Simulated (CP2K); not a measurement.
# C2H6Al2 (SMILES [AlH2][CH]1[CH2][AlH]1): a chain of runs

We compute a structure relaxation (singlet C2H6Al2, GFN1-xTB), then energy and gradient (doublet [C2H6Al2]+, GFN1-xTB), then a geometry optimisation (doublet [C2H6Al2]+, GFN1-xTB), then energy and gradient (singlet C2H6Al2, GFN1-xTB) of C2H6Al2. 

Program for the calculation: CP2K 2026.2.

3 further runs of the same task are left out: 1 that didn't finish, 2 set aside as unsound or not needed.

## (1) The system as given

C2H6Al2: 10 atoms, total charge 0, spin state singlet. As SMILES, `[AlH2][CH]1[CH2][AlH]1`. The shape comes from GFN2-xTB, which is rough for such elements, and wasn't checked as a minimum. The run starts from this shape.

Bond lengths: Al1–C2 1.977 Å, C2–Al4 1.947 Å, C3–Al4 1.929 Å, Al1–H5 1.556 Å, Al1–H6 1.560 Å, C2–H7 1.105 Å, C3–H8 1.090 Å, C3–H9 1.097 Å, Al4–H10 1.546 Å. Some angles: Al1–C2–Al4 138.9°, C2–Al4–C3 51.8°, Al1–C2–H7 111.3°, Al4–C2–H7 109.3°, C2–Al1–H5 127.3°, C2–Al1–H6 118.6°, C2–Al4–H10 154.4°, C3–Al4–H10 153.8°, Al4–C3–H8 130.9°, Al4–C3–H9 119.2°. A long bond or contact: C2–C3 1.694 Å.

## (2) A structure relaxation at GFN1-xTB (run 1)

molecule.inp

```
&GLOBAL
    PROJECT molecule
    RUN_TYPE GEO_OPT
    PRINT_LEVEL LOW
&END
&FORCE_EVAL
    METHOD Quickstep
    &DFT
        &QS
            METHOD XTB
            EPS_DEFAULT 1.0E-10
            &XTB
                GFN_TYPE 1
                CHECK_ATOMIC_CHARGES F
            &END
        &END
        &POISSON
            PERIODIC NONE
            POISSON_SOLVER ANALYTIC
        &END
        &SCF
            SCF_GUESS ATOMIC
            EPS_SCF 1.0E-06
            MAX_SCF 100
            ADDED_MOS 2
            &DIAGONALIZATION
                ALGORITHM STANDARD
            &END
            &MIXING
                METHOD BROYDEN_MIXING
                ALPHA 0.2
                NBUFFER 8
            &END
        &END
        &PRINT
            &MOMENTS
                PERIODIC F
                REFERENCE COM
                MAX_MOMENT 1
            &END
            &MULLIKEN OFF
            &END
            &HIRSHFELD OFF
            &END
        &END
    &END
    &SUBSYS
        &CELL
            ABC 13.7 11.3 11
            PERIODIC NONE
        &END
        &COORD
            Al    -1.492700     1.108520    -0.153720
            C     -0.158760    -0.282840    -0.593890
            C      0.647450    -0.685220     0.840030
            Al     1.774710    -0.477430    -0.711910
            H     -2.588130     1.694960    -1.090420
            H     -1.490530     1.718040     1.282540
            H     -0.642110    -1.188430    -1.003390
            H      0.253290    -1.580280     1.320780
            H      0.560590     0.142970     1.553960
            H      3.136190    -0.450290    -1.443990
        &END
        &TOPOLOGY
            &CENTER_COORDINATES
            &END
        &END
    &END
&END
&MOTION
    &GEO_OPT
        OPTIMIZER BFGS
        MAX_ITER 100
        MAX_FORCE 4.5E-04
        RMS_FORCE 3.0E-04
    &END
    &PRINT
        &TRAJECTORY
            &EACH
                GEO_OPT 1
            &END
        &END
        &FORCES ON
            &EACH
                GEO_OPT 1
            &END
        &END
        &RESTART OFF
        &END
        &RESTART_HISTORY OFF
        &END
    &END
&END
```

Launch:

```bash
$ OMP_NUM_THREADS=1 cp2k.psmp molecule.inp > molecule.out
```

Log:

```text
CP2K| version string:                                       CP2K version 2026.2
 CP2K| Input file name                                              molecule.inp

 GLOBAL| Basis set file name                                           BASIS_SET
 GLOBAL| Potential file name                                           POTENTIAL
 GLOBAL| Coordinate file name                                      __STD_INPUT__
 GLOBAL| Method name                                                        CP2K
 GLOBAL| Project name                                                   molecule
 GLOBAL| Run type                                                        GEO_OPT
 GLOBAL| FFT library                                                       FFTW3
 GLOBAL| Diagonalization library                                       ScaLAPACK
 GLOBAL| Global print level                                                  LOW
 GLOBAL| Total number of message passing processes                             1
 GLOBAL| Number of threads for this process                                    1
 GLOBAL| CPU model name                                                  UNKNOWN

 GENERATE|  Preliminary Number of Bonds generated:                             0
 GENERATE|  Achieved consistency in connectivity generation.

 TOTAL NUMBERS AND MAXIMUM NUMBERS

  Total number of            - Atomic kinds:                                   3
                             - Atoms:                                         10
                             - Shell sets:                                    22
                             - Shells:                                        22
                             - Primitive Cartesian functions:                156
                             - Cartesian basis functions:                     40
                             - Spherical basis functions:                     38

  Maximum angular momentum of the orbital basis functions:                     2

 SCF PARAMETERS         Density guess:                                    ATOMIC
                        --------------------------------------------------------
                        max_scf:                                             100
                        max_scf_history:                                       0
                        max_diis:                                              4
                        --------------------------------------------------------
                        eps_scf:                                        1.00E-06
                        eps_scf_history:                                0.00E+00
                        eps_diis:                                       1.00E-01
                        eps_eigval:                                     1.00E-05
                        --------------------------------------------------------
                        level_shift [a.u.]:                             0.000000
                        added MOs                                         2    0
                        --------------------------------------------------------
                        Mixing method:                            BROYDEN_MIXING
                                                charge density mixing in g-space
                        --------------------------------------------------------
                        No outer SCF

 BFGS| Use rational function optimization for step estimation:                NO
 BFGS| Use model Hessian for initial guess:                                  YES
 BFGS| Restart Hessian:                                                       NO
 BFGS| Trust radius:                                                       0.472

 *******************************************************************************
 ***                     STARTING GEOMETRY OPTIMIZATION                      ***
 ***                                   BFGS                                  ***
 *******************************************************************************

 Extrapolation method: initial_guess

 Number of electrons:                                                         20
 Number of occupied orbitals:                                                 10
 Number of molecular orbitals:                                                12

 Number of orbital functions:                                                 38
 Number of independent orbital functions:                                     38

 SCF WAVEFUNCTION OPTIMIZATION

  Step     Update method      Time    Convergence         Total energy    Change
  ------------------------------------------------------------------------------
     1 NoMix/Diag. 0.20E+00    0.0     0.77840108        -9.8211444685 -9.82E+00
     2 Mixing/Diag.0.20E+00    0.0     0.79442203        -9.6783968287  1.43E-01
     3 Broy./Diag. 0.20E+00    0.0     0.81251473        -9.8062302460 -1.28E-01
     4 Broy./Diag. 0.20E+00    0.0     0.02249147        -9.6136441534  1.93E-01
     5 Broy./Diag. 0.20E+00    0.0     0.49647266        -9.6408512447 -2.72E-02
     6 Broy./Diag. 0.20E+00    0.0     0.01351971        -9.8009439711 -1.60E-01
     7 Broy./Diag. 0.20E+00    0.0     0.23940803        -9.8176231839 -1.67E-02
[... 65 lines left out ...]
 TB_DIPOLE| Derivative [a.u.]       0.00000000       0.00000000       0.00000000
[... 74 lines left out ...]
 OPT| Total energy [hartree]                                       -9.8769177776
[... 67 lines left out ...]
  Dispersion energy:                                           -0.00290522099747
[... 38 lines left out ...]
 OPT| RMS gradient is converged                                               NO
[... 78 lines left out ...]
 OPT| Convergence limit for maximum step size                       0.0030000000
[... 70 lines left out ...]
  Total energy:                                                -9.87785758137805
[... 54 lines left out ...]
  Step     Update method      Time    Convergence         Total energy    Change
[... 57 lines left out ...]
 OPT| Maximum step size is converged                                          NO
[... 65 lines left out ...]
 TB_DIPOLE| Dipole type                                             non-periodic
[... 77 lines left out ...]
  *** SCF run converged in    22 steps ***
[... 35 lines left out ...]
 OPT| Convergence limit for RMS step size                           0.0015000000
[... 65 lines left out ...]
 TB_DIPOLE| Ref. Point [Bohr]      12.66708570      10.70859700       9.85071533
[... 76 lines left out ...]
  Core Hamiltonian energy:                                     -9.97699949011133
[... 34 lines left out ...]
 OPT| RMS step size is converged                                              NO
[... 76 lines left out ...]
 TB_DIPOLE| Moment [a.u.]           0.73240699      -0.26980071      -0.36362609
[... 76 lines left out ...]
  Repulsive potential energy:                                   0.08711827142148
[... 36 lines left out ...]
 OPT| Convergence limit for maximum gradient                        0.0004500000
[... 64 lines left out ...]
 TB_DIPOLE| Moment [Debye]          1.93229959      -0.73899277      -0.85469991
[... 75 lines left out ...]
  Electronic energy:                                            0.01104751317955
[... 36 lines left out ...]
 OPT| Maximum gradient is converged                                           NO
[... 46 lines left out ...]
 TB_DIPOLE| Derivative [a.u.]       0.00000000       0.00000000       0.00000000
[... 69 lines left out ...]
  DFTB3 3rd order energy:                                       0.00298867713408
[... 38 lines left out ...]
 OPT| Convergence limit for RMS gradient                            0.0003000000
[... 57 lines left out ...]
 OPT| Total energy [hartree]                                       -9.8786932086
[... 65 lines left out ...]
  Dispersion energy:                                           -0.00287160774501
[... 38 lines left out ...]
 OPT| RMS gradient is converged                                              YES
[... 70 lines left out ...]
 OPT| Convergence limit for maximum step size                       0.0030000000
[... 56 lines left out ...]
  Total energy:                                                -9.87869632433080
[... 54 lines left out ...]
  Step     Update method      Time    Convergence         Total energy    Change
[... 48 lines left out ...]
 OPT| Maximum step size is converged                                          NO
[... 57 lines left out ...]
 TB_DIPOLE| Dipole type                                             non-periodic
[... 68 lines left out ...]
  *** SCF run converged in    13 steps ***
[... 35 lines left out ...]
 OPT| Convergence limit for RMS step size                           0.0015000000
[... 55 lines left out ...]
 TB_DIPOLE| Ref. Point [Bohr]      12.69367288      10.72450775       9.88025966
[... 69 lines left out ...]
  Core Hamiltonian energy:                                     -9.97735217862303
[... 34 lines left out ...]
 OPT| RMS step size is converged                                              NO
[... 55 lines left out ...]
 TB_DIPOLE| Moment [a.u.]           0.77605980      -0.28753099      -0.32723200
[... 69 lines left out ...]
  Repulsive potential energy:                                   0.08741913456247
[... 36 lines left out ...]
 OPT| Convergence limit for maximum gradient                        0.0004500000
[... 53 lines left out ...]
 TB_DIPOLE| Moment [Debye]          1.98290191      -0.74074615      -0.82917666
[... 69 lines left out ...]
  Electronic energy:                                            0.01106910898087
[... 36 lines left out ...]
 OPT| Maximum gradient is converged                                          YES
[... 55 lines left out ...]
 TB_DIPOLE| Derivative [a.u.]       0.00000000       0.00000000       0.00000000
[... 4 lines left out ...]
 OPT| Step number                                                             33
 OPT| Optimization method                                                   BFGS
 OPT| Total energy [hartree]                                       -9.8787114972
 OPT| Effective energy change [hartree]                            -0.0000006613
 OPT| Predicted energy change [hartree]                            -0.0000001169
 OPT| Scaling factor                                                0.0000000000
 OPT| Step size                                                     0.0024789220
 OPT| Trust radius                                                  0.4724315332
 OPT| Decrease in energy                                                     YES
 OPT| Used time [s]                                                        0.048
 OPT|
 OPT| Maximum step size                                             0.0024789220
 OPT| Convergence limit for maximum step size                       0.0030000000
 OPT| Maximum step size is converged                                         YES
 OPT|
 OPT| RMS step size                                                 0.0009656159
 OPT| Convergence limit for RMS step size                           0.0015000000
 OPT| RMS step size is converged                                             YES
 OPT|
 OPT| Maximum gradient                                              0.0000652807
 OPT| Convergence limit for maximum gradient                        0.0004500000
 OPT| Maximum gradient is converged                                          YES
 OPT|
 OPT| RMS gradient                                                  0.0000228096
 OPT| Convergence limit for RMS gradient                            0.0003000000
 OPT| RMS gradient is converged                                              YES
 OPT| **************************************************************************
 OPT| Estimated peak process memory after this step [MiB]                    153

 *******************************************************************************
 ***                    GEOMETRY OPTIMIZATION COMPLETED                      ***
 *******************************************************************************

 write_final_structure: Optimization converged, writing XYZ file gladly:
  molecule-FINAL-1_33.xyz

 write_final_structure: Optimization converged, writing CIF file gladly:
  molecule-FINAL-1_33.cif

 write_final_structure: Done!

                    Reevaluating energy at the minimum

 Extrapolation method: ASPC

 Number of electrons:                                                         20
 Number of occupied orbitals:                                                 10
 Number of molecular orbitals:                                                12

 Number of orbital functions:                                                 38
 Number of independent orbital functions:                                     38

 SCF WAVEFUNCTION OPTIMIZATION

  Step     Update method      Time    Convergence         Total energy    Change
  ------------------------------------------------------------------------------
     1 NoMix/Diag. 0.20E+00    0.0     0.00030661        -9.8787110982 -9.88E+00
     2 Mixing/Diag.0.20E+00    0.0     0.25558687        -9.8846772626 -5.97E-03
     3 Broy./Diag. 0.20E+00    0.0     0.24722425        -9.8901246232 -5.45E-03
     4 Broy./Diag. 0.20E+00    0.0     0.00596256        -9.8802024801  9.92E-03
     5 Broy./Diag. 0.20E+00    0.0     0.00162706        -9.8793910367  8.11E-04
     6 Broy./Diag. 0.20E+00    0.0     0.00363888        -9.8794056269 -1.46E-05
     7 Broy./Diag. 0.20E+00    0.0     0.00018613        -9.8788309589  5.75E-04
     8 Broy./Diag. 0.20E+00    0.0     0.00066064        -9.8787647146  6.62E-05
     9 Broy./Diag. 0.20E+00    0.0     0.00003174        -9.8787104892  5.42E-05
    10 Broy./Diag. 0.20E+00    0.0     0.00009335        -9.8787082193  2.27E-06
    11 Broy./Diag. 0.20E+00    0.0     0.00000245        -9.8787110852 -2.87E-06
    12 Broy./Diag. 0.20E+00    0.0     0.00002133        -9.8787104494  6.36E-07
    13 Broy./Diag. 0.20E+00    0.0     0.00000146        -9.8787105308 -8.14E-08
    14 Broy./Diag. 0.20E+00    0.0     0.00000936        -9.8787108387 -3.08E-07
    15 Broy./Diag. 0.20E+00    0.0     0.00000150        -9.8787118846 -1.05E-06
    16 Broy./Diag. 0.20E+00    0.0     0.00000244        -9.8787115672  3.17E-07
    17 Broy./Diag. 0.20E+00    0.0     0.00000031        -9.8787113333  2.34E-07

  *** SCF run converged in    17 steps ***

  Core Hamiltonian energy:                                     -9.97725480518346
  Repulsive potential energy:                                   0.08736737168642
  Electronic energy:                                            0.01106682637260
  DFTB3 3rd order energy:                                       0.00298098767960
  Dispersion energy:                                           -0.00287171386675
  Correction for halogen bonding:                               0.00000000000000

  Total energy:                                                -9.87871133331158

 TB_DIPOLE| Dipole type                                             non-periodic
 TB_DIPOLE| Ref. Point [Bohr]      12.69410831      10.72022796       9.88040545
 TB_DIPOLE| Moment [a.u.]           0.78005734      -0.29161962      -0.32560074
 TB_DIPOLE| Moment [Debye]          1.98270780      -0.74122306      -0.82759445
 TB_DIPOLE| Derivative [a.u.]       0.00000000       0.00000000       0.00000000

 ENERGY| Total FORCE_EVAL ( QS ) energy [hartree]             -9.878711333311578

 MEMORY| Estimated peak process memory [MiB]                                 153

 -------------------------------------------------------------------------------
 -                                                                             -
 -                                T I M I N G                                  -
 -                                                                             -
 -------------------------------------------------------------------------------
 SUBROUTINE                       CALLS  ASD         SELF TIME        TOTAL TIME
                                MAXIMUM       AVERAGE  MAXIMUM  AVERAGE  MAXIMUM
 CP2K                                 1  1.0    0.007    0.007    2.147    2.147
 cp_geo_opt                           1  2.0    0.000    0.000    2.027    2.027
 geoopt_bfgs                          1  3.0    0.009    0.009    2.027    2.027
 cp_eval_at                          35  4.0    0.007    0.007    1.992    1.992
 qs_forces                           34  5.0    0.004    0.004    1.935    1.935
 qs_energies                         35  6.0    0.003    0.003    1.869    1.869
 scf_env_do_scf                      35  7.0    0.002    0.002    1.568    1.568
 scf_env_do_scf_inner_loop          657  8.0    0.066    0.066    1.566    1.566
 qs_scf_new_mos                     657  9.0    0.012    0.012    1.162    1.162
 cp_dbcsr_plus_fm_fm_t              726 10.9    0.013    0.013    0.744    0.744
 calculate_dm_sparse                692 10.0    0.006    0.006    0.717    0.717
 dbcsr_multiply_generic             852 11.9    0.043    0.043    0.626    0.626
 eigensolver                        658 10.0    0.065    0.065    0.300    0.300
 make_m2s                          1704 12.9    0.021    0.021    0.293    0.293
 qs_ks_update_qs_env                657  9.0    0.005    0.005    0.229    0.229
 -------------------------------------------------------------------------------

 -------------------------------------------------------------------------------
```

Run time: 2.6 s. Hardware: 1 thread of Arm Neoverse N1, shared host; peak memory 0.15 GiB.

Steps, from the record of the run:

```csv
step,energy from the first frame kept (eV),largest force (eV/Å)
1,0.0000,0.2146
3,-0.0187,0.1612
5,-0.0314,0.1449
7,-0.0414,0.1188
9,-0.0448,0.0420
11,-0.0461,0.0620
13,-0.0473,0.0408
15,-0.0478,0.0239
17,-0.0481,0.0180
19,-0.0483,0.0188
21,-0.0483,0.0078
23,-0.0484,0.0236
25,-0.0485,0.0190
27,-0.0487,0.0130
29,-0.0488,0.0094
31,-0.0488,0.0078
33,-0.0488,0.0034
34,-0.0488,0.0034
```

After the run. Bond lengths: Al1–C2 1.969 Å, C2–Al4 1.936 Å, C3–Al4 1.929 Å, Al1–H5 1.584 Å, Al1–H6 1.579 Å, C2–H7 1.117 Å, C3–H8 1.097 Å, C3–H9 1.103 Å, Al4–H10 1.551 Å. Some angles: Al1–C2–Al4 149.5°, C2–Al4–C3 52.0°, Al1–C2–H7 105.6°, Al4–C2–H7 102.4°, C2–Al1–H5 122.0°, C2–Al1–H6 122.0°, C2–Al4–H10 156.2°, C3–Al4–H10 151.6°, Al4–C3–H8 133.8°, Al4–C3–H9 117.3°. A long bond or contact: C2–C3 1.693 Å.

[end of part 1 of 2]
